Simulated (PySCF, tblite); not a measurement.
**C₄H₁₄AlAs: geometry, infrared bands and NMR shifts**

Aim: predict the infrared bands and NMR shifts of C₄H₁₄AlAs (`CC[C@@H](C)[AsH2+][AlH3-]`).

Computed with tblite 0.8.0 and PySCF 2.14.0, with density-fitted response routines of our own, on a single molecule in the gas phase. Atoms are numbered from 0 throughout.

### Step 1. The starting structure

20 atoms, charge 0, multiplicity 1; geometry from: force field or distance geometry start.

Bonds of the start (Å): C0–C1 1.50, C1–C2 1.49, C2–C3 1.53, C2–As4 1.98, As4–Al5 2.46, C0–H6 1.12, C0–H7 1.09, C0–H8 1.12, C1–H9 1.11, C1–H10 1.13, C2–H11 1.10, C3–H12 1.08, C3–H13 1.14, C3–H14 1.12, As4–H15 1.54, As4–H16 1.57, Al5–H17 1.61, Al5–H18 1.60, Al5–H19 1.59.

### Step 2. Relaxing the molecule with GFN2-xTB

Job settings and geometry (Å):

```
{"job": {"kind": "relax", "xc": "GFN2-xTB", "basis": "xTB"}, "charge": 0, "multiplicity": 1}
C     -2.092600    -1.322900    -0.287300
C     -1.264600    -0.245100     0.358900
C     -0.687600     0.757000    -0.585500
C      0.116300     1.759100     0.246200
As     0.681600    -0.213400    -1.632900
Al     2.607200    -0.364500    -0.111100
H     -2.649100    -1.826400     0.544600
H     -1.502500    -2.105300    -0.775000
H     -2.840900    -0.913600    -1.012200
H     -1.771300     0.284500     1.187300
H     -0.386400    -0.798300     0.808100
H     -1.424000     1.276000    -1.214000
H      0.623700     2.475000    -0.390200
H      0.882500     1.111600     0.779300
H     -0.523800     2.248400     1.017300
H      0.197300    -1.623700    -2.024000
H      1.077800     0.651100    -2.885200
H      2.948600     1.099100     0.465000
H      2.146500    -1.250200     1.141300
H      3.856300    -0.987600    -0.862900
```

On the command line:

```bash
$ OMP_NUM_THREADS=1 python probes_run.py task.json out
```

One launch serves the whole session: the jobs run in the order shown.

The log of the run:

```text
step      E/eV     max force
  0    -519.62279    2.198
  1    -519.86797    1.828
  2    -520.13341    1.169
  3    -520.35285    1.182
  4    -520.51769    0.623
  5    -520.57713    0.545
  6    -520.61967    0.492
  7    -520.65631    0.391
  8    -520.68338    0.342
  9    -520.70378    0.321
 10    -520.72043    0.272
 11    -520.73829    0.385
 12    -520.76071    0.418
 13    -520.78201    0.331
 14    -520.79605    0.272
 15    -520.80489    0.176
 16    -520.81085    0.193
 17    -520.81587    0.171
 18    -520.82040    0.158
 19    -520.82389    0.143
 20    -520.82670    0.136
 21    -520.82915    0.129
 22    -520.83132    0.127
 23    -520.83317    0.102
 24    -520.83495    0.131
 25    -520.83703    0.142
 26    -520.83955    0.125
 27    -520.84221    0.107
 28    -520.84467    0.116
 29    -520.84705    0.140
 30    -520.84973    0.149
 31    -520.85288    0.161
 32    -520.85611    0.142
 33    -520.85884    0.106
 34    -520.86114    0.107
 35    -520.86331    0.093
 36    -520.86566    0.119
 37    -520.86843    0.145
 38    -520.87164    0.152
 39    -520.87519    0.145
 40    -520.87899    0.172
 41    -520.88323    0.215
 42    -520.88803    0.237
 43    -520.89250    0.202
 44    -520.89596    0.141
 45    -520.89915    0.119
 46    -520.90296    0.197
 47    -520.90684    0.230
 48    -520.90036    0.252
 49    -520.91152    0.176
 50    -520.91289    0.138
 51    -520.91558    0.112
 52    -520.91646    0.105
 53    -520.91801    0.064
 54    -520.91859    0.055
 55    -520.91933    0.064
 56    -520.91991    0.066
 57    -520.92047    0.059
 58    -520.92101    0.057
 59    -520.92169    0.069
 60    -520.92247    0.090
 61    -520.92317    0.070
 62    -520.92367    0.054
 63    -520.92411    0.062
 64    -520.92459    0.062
 65    -520.92507    0.055
 66    -520.92549    0.041
 67    -520.92589    0.042
 68    -520.92640    0.065
 69    -520.92709    0.085
 70    -520.92784    0.070
 71    -520.92847    0.056
 72    -520.92895    0.048
 73    -520.92935    0.052
 74    -520.92968    0.047
 75    -520.92991    0.038
 76    -520.93008    0.034
 77    -520.93025    0.036
 78    -520.93045    0.041
 79    -520.93066    0.034
 80    -520.93086    0.036
 81    -520.93108    0.030
 82    -520.93135    0.037
 83    -520.93162    0.040
 84    -520.93185    0.033
 85    -520.93203    0.033
 86    -520.93218    0.028
 87    -520.93234    0.028
 88    -520.93248    0.026
 89    -520.93261    0.025
 90    -520.93273    0.024
 91    -520.93287    0.028
 92    -520.93302    0.025
 93    -520.93315    0.026
 94    -520.93323    0.022
 95    -520.93329    0.018
 96    -520.93335    0.017
 97    -520.93341    0.017
 98    -520.93349    0.022
 99    -520.93358    0.027
100    -520.93370    0.034
101    -520.93385    0.028
102    -520.93401    0.027
103    -520.93414    0.025
104    -520.93427    0.026
105    -520.93440    0.031
106    -520.93454    0.028
107    -520.93466    0.030
108    -520.93473    0.021
109    -520.93477    0.014
110    -520.93479    0.012
111    -520.93481    0.012
112    -520.93484    0.014
113    -520.93487    0.013
114    -520.93491    0.012
115    -520.93494    0.015
116    -520.93497    0.013
117    -520.93500    0.013
118    -520.93503    0.011
119    -520.93505    0.012
120    -520.93508    0.015
121    -520.93512    0.014
122    -520.93516    0.014
123    -520.93519    0.011
124    -520.93521    0.011
125    -520.93522    0.010
126    -520.93524    0.013
127    -520.93526    0.010
128    -520.93528    0.009
```

The steps of the relaxation: (not every step is listed)

| step | energy from step 0 (eV) | largest force (eV/Å) |
| --- | --- | --- |
| 0 | 0.0000 | 2.1979 |
| 1 | -0.2452 | 1.8280 |
| 2 | -0.5106 | 1.1688 |
| 3 | -0.7301 | 1.1825 |
| 4 | -0.8949 | 0.6228 |
| 5 | -0.9543 | 0.5450 |
| 6 | -0.9969 | 0.4922 |
| 7 | -1.0335 | 0.3910 |
| 8 | -1.0606 | 0.3423 |
| 19 | -1.2011 | 0.1426 |
| 30 | -1.2269 | 0.1494 |
| 41 | -1.2604 | 0.2153 |
| 52 | -1.2937 | 0.1051 |
| 63 | -1.3013 | 0.0617 |
| 74 | -1.3069 | 0.0467 |
| 85 | -1.3092 | 0.0327 |
| 96 | -1.3106 | 0.0167 |
| 107 | -1.3119 | 0.0300 |
| 118 | -1.3122 | 0.0108 |
| 123 | -1.3124 | 0.0108 |
| 124 | -1.3124 | 0.0113 |
| 125 | -1.3124 | 0.0105 |
| 126 | -1.3125 | 0.0127 |
| 127 | -1.3125 | 0.0102 |
| 128 | -1.3125 | 0.0088 |

Distances of close pairs at the start and the end, largest changes first:

| bond | before (Å) | after (Å) | change (Å) |
| --- | --- | --- | --- |
| As4–Al5 | 2.459 | 2.601 | +0.142 |
| As4–H16 | 1.572 | 1.493 | -0.080 |
| C3–H13 | 1.136 | 1.096 | -0.040 |
| C1–H10 | 1.131 | 1.095 | -0.036 |
| C1–C2 | 1.493 | 1.528 | +0.035 |
| As4–H15 | 1.542 | 1.507 | -0.035 |
| Al5–H17 | 1.610 | 1.575 | -0.034 |
| C0–H6 | 1.120 | 1.087 | -0.033 |

The next job starts from the end point, and lists it.

### Step 3. Harmonic vibrations with GFN2-xTB

Job settings and geometry (Å):

```
{"job": {"kind": "ir", "xc": "GFN2-xTB", "basis": "xTB"}, "charge": 0, "multiplicity": 1}
C     -2.018859    -1.451796    -0.257567
C     -1.330050    -0.299776     0.463218
C     -0.616138     0.644931    -0.503013
C      0.100221     1.756136     0.260010
As     0.759526    -0.336165    -1.556420
Al     2.837770    -0.462082     0.002617
H     -2.598033    -2.050884     0.441126
H     -1.273467    -2.099982    -0.730019
H     -2.691636    -1.075919    -1.028125
H     -2.070234     0.265265     1.038044
H     -0.595086    -0.702343     1.168492
H     -1.354496     1.085877    -1.186118
H      0.560978     2.463022    -0.433238
H      0.889842     1.324964     0.885107
H     -0.592646     2.301479     0.901432
H     -0.133540    -0.837340    -2.661832
H      1.149747     0.837055    -2.392608
H      3.224766     1.046377    -0.234774
H      2.068712    -0.837901     1.323853
H      3.677475    -1.560239    -0.732311
```

The log of the run:

```text
mode    cm-1     km/mol
  1      42.9      0.39
  2      81.2      0.27
  3     100.4      0.23
  4     171.1      0.24
  5     175.8      0.70
  6     205.4      5.17
  7     224.0      1.44
  8     239.9      4.08
  9     257.6      0.37
 10     287.9      0.73
 11     331.9      0.78
 12     377.8      5.20
 13     400.8      6.10
 14     434.8      1.33
 15     536.6     15.94
 16     677.8    462.93
 17     703.4     13.74
 18     725.9    503.74
 19     750.6    329.44
 20     761.4    346.28
 21     832.5      2.05
 22     891.0      1.17
 23     971.6      5.87
 24     996.9    166.20
 25    1018.0      6.96
 26    1049.1      8.97
 27    1066.8      1.24
 28    1112.3      1.41
 29    1159.9      3.84
 30    1209.0      9.67
 31    1256.0      3.40
 32    1281.2      3.10
 33    1343.4      0.23
 34    1401.6      2.73
 35    1405.2     11.68
 36    1465.5      4.25
 37    1476.1      1.90
 38    1481.4      5.59
 39    1483.8      7.09
 40    1492.6      4.51
 41    1639.3    132.94
 42    1641.2    353.74
 43    1687.7    326.82
 44    1866.9    771.70
 45    1976.3    545.43
 46    2870.1     38.87
 47    2931.1      4.58
 48    2934.4     17.96
 49    2942.7     74.64
 50    2952.7     63.27
 51    2976.9     34.38
 52    2998.9     43.26
 53    3007.9     33.14
 54    3038.5     28.46
```

Which atoms move in the most intense modes:

| cm⁻¹ | km/mol | atoms |
| --- | --- | --- |
| 678 | 462.9 | H15 60 % |
| 726 | 503.7 | H17 30 %, H18 25 %, H19 18 %, H15 10 % |
| 751 | 329.4 | H18 48 %, H19 39 % |
| 761 | 346.3 | H17 63 %, H19 17 %, H18 13 % |
| 1641 | 353.7 | H18 68 %, H17 27 % |
| 1688 | 326.8 | H19 96 % |
| 1867 | 771.7 | H15 98 % |
| 1976 | 545.4 | H16 98 % |

### Step 4. Nuclear shieldings: PBE0/pcSseg-1

Same as in step 3 but for these lines:

```diff
@@ -1,2 +1,2 @@
-{"job": {"kind": "ir", "xc": "GFN2-xTB", "basis": "xTB"}, "charge": 0, "multiplicity": 1}
+{"job": {"kind": "nmr", "xc": "PBE0", "basis": "pcSseg-1"}, "charge": 0, "multiplicity": 1}
 C     -2.018859    -1.451796    -0.257567
```

Method: GIAO PBE0/pcSseg-1 NMR shielding, non-relativistic, gas phase.

The log of the run:

```text
coarse grid: 69016 points
cycle   1  E = -2638.2056994059  dE = -6.677e-01  |g| = 7.917e-01  |ddm| = 3.817e+00
cycle   2  E = -2638.1973322337  dE =  8.367e-03  |g| = 6.929e-01  |ddm| = 8.858e-01
cycle   3  E = -2638.2606160204  dE = -6.328e-02  |g| = 1.232e-01  |ddm| = 6.086e-01
cycle   4  E = -2638.2636637889  dE = -3.048e-03  |g| = 4.543e-02  |ddm| = 1.569e-01
cycle   5  E = -2638.2641826850  dE = -5.189e-04  |g| = 5.395e-03  |ddm| = 4.259e-02
cycle   6  E = -2638.2641895027  dE = -6.818e-06  |g| = 1.298e-03  |ddm| = 6.607e-03
final grid: 145008 points
cycle   7  E = -2638.2642560633  dE = -1.733e-07  |g| = 1.310e-03  |ddm| = 4.096e-03
cycle   8  E = -2638.2642559745  dE =  8.879e-08  |g| = 1.489e-03  |ddm| = 3.096e-03
cycle   9  E = -2638.2642565466  dE = -5.722e-07  |g| = 1.428e-04  |ddm| = 1.550e-03
cycle  10  E = -2638.2642565487  dE = -2.044e-09  |g| = 1.328e-05  |ddm| = 1.029e-04
cycle  11  E = -2638.2642565487  dE = -3.092e-11  |g| = 7.170e-06  |ddm| = 2.105e-05
converged SCF energy = -2638.2642565487

GIAO shielding tensors (ppm)
atom      isotropic    diamagn.    paramagn.     s11        s22        s33       span
  0 C      167.422     248.750     -81.329    158.109    161.895    182.260     24.151
  1 C      155.784     249.392     -93.607    141.794    153.981    171.579     29.786
  2 C      147.464     251.003    -103.539    126.337    151.867    164.187     37.850
  3 C      160.810     248.712     -87.902    143.956    158.375    180.100     36.144
  4 As    1674.212    2880.317   -1206.104   1499.215   1609.361   1914.062    414.847
  5 Al     430.084     794.206    -364.123    416.792    430.448    443.011     26.219
  6 H       30.291      28.675       1.616     25.467     27.026     38.379     12.912
  7 H       30.816      31.538      -0.721     25.433     32.520     34.496      9.063
  8 H       30.850      30.466       0.384     26.859     28.598     37.094     10.235
  9 H       30.096      32.019      -1.923     24.588     28.998     36.703     12.115
 10 H       29.746      32.575      -2.829     25.757     29.489     33.993      8.236
 11 H       29.212      33.936      -4.724     25.796     26.775     35.067      9.271
 12 H       30.252      31.500      -1.249     25.193     28.300     37.262     12.069
 13 H       29.329      31.672      -2.343     24.062     29.928     33.997      9.935
 14 H       30.271      30.658      -0.386     25.503     27.463     37.848     12.344
 15 H       27.265      30.697      -3.432     19.375     23.513     38.906     19.531
 16 H       28.197      31.831      -3.634     21.789     22.713     40.089     18.299
 17 H       27.279      28.849      -1.570     23.414     26.725     31.697      8.283
 18 H       27.247      29.040      -1.793     23.323     27.619     30.801      7.479
 19 H       27.495      28.154      -0.659     24.074     25.736     32.675      8.602
```

Wall time 42 s (1 thread of Arm Neoverse V1, shared host); peak memory 0.85 GiB.

The references, computed at this level on geometries of the same kind, shield at (ppm): 1H TMS 31.72, 13C TMS 186.9, 27Al AlH4- 490.0, 75As AsH3 1989. Their shielding less the atom's gives the shift. The references are single molecules in the gas phase. Shifts against hydride references such as AlH4− lie on their own scale. Atoms listed in one row are averaged.

| atoms | environment | σ (ppm) | δ (ppm) |
| --- | --- | --- | --- |
| C2 | sp3 CH bonded to As | 147.5 | 39.5 |
| C1 | sp3 CH2 | 155.8 | 31.1 |
| C3 | methyl carbon | 160.8 | 26.1 |
| C0 | methyl carbon | 167.4 | 19.5 |
| H15 | hydrogen on an arsenic bonded to C, Al | 27.26 | 4.45 |
| H17, H18, H19 | hydrogen on an aluminium bonded to As | 27.34 | 4.38 |
| H16 | hydrogen on an arsenic bonded to C, Al | 28.20 | 3.52 |
| H11 | hydrogen on an sp3 CH bonded to As | 29.21 | 2.50 |
| H10 | hydrogen on an sp3 CH2 | 29.75 | 1.97 |
| H12, H13, H14 | hydrogen on a methyl carbon | 29.95 | 1.77 |
| H9 | hydrogen on an sp3 CH2 | 30.10 | 1.62 |
| H6, H7, H8 | hydrogen on a methyl carbon | 30.65 | 1.06 |
| As4 | arsenic bonded to C, Al, 2 H | 1674 | 314 |
| Al5 | aluminium bonded to As, 3 H | 430.1 | 59.9 |

The run also stored atomic charges by several schemes (e):

| atoms | Mulliken | IAO | Hirshfeld | ESP fit |
| --- | --- | --- | --- | --- |
| C0 | -0.28 | -0.42 | -0.12 | -0.43 |
| C1 | -0.22 | -0.25 | -0.07 | 0.13 |
| C2 | -0.48 | -0.25 | -0.05 | 0.05 |
| C3 | -0.20 | -0.41 | -0.12 | -0.52 |
| As4 | -0.09 | 0.38 | 0.27 | -0.03 |
| Al5 | 0.65 | 0.31 | 0.28 | 0.69 |

Mayer bond orders: C0–C1 1.06, C1–C2 0.98, C2–C3 1.01, C2–As4 0.98, As4–Al5 0.27.

### Step 5. Outcome

```
                                                              quantity                                               value
                             strongest single infrared mode (GFN2-xTB)                               1867 cm⁻¹, 772 km/mol
                                          zero-point energy (GFN2-xTB)                                       96.3 kcal/mol
                                13C shifts against TMS (PBE0/pcSseg-1)                          39.5, 31.1, 26.1, 19.5 ppm
1H shifts against TMS (PBE0/pcSseg-1, means over atoms taken as alike)  4.45, 4.38, 3.52, 2.50, 1.97, 1.77, 1.62, 1.06 ppm
                              75As shifts against AsH3 (PBE0/pcSseg-1)                                             314 ppm
                             27Al shifts against AlH4- (PBE0/pcSseg-1)                                            59.9 ppm
```

What this shows: Relaxing lowered the energy by 1.312 eV in 128 steps; the close pair that moved most is As4–Al5, from 2.459 to 2.601 Å. No mode is imaginary among the 54: a minimum at this level. The strongest single mode, at 1867 cm⁻¹, moves mainly H15. GFN2-xTB is a fitted tight-binding method: band positions and strengths are rough. Its intensities can rank the bands wrongly. At PBE0/pcSseg-1: The largest span, 415 ppm, is at As4, where the paramagnetic term is -1206 ppm. Spin-orbit coupling is left out, which matters for shieldings and couplings at and beside the heavy atoms.
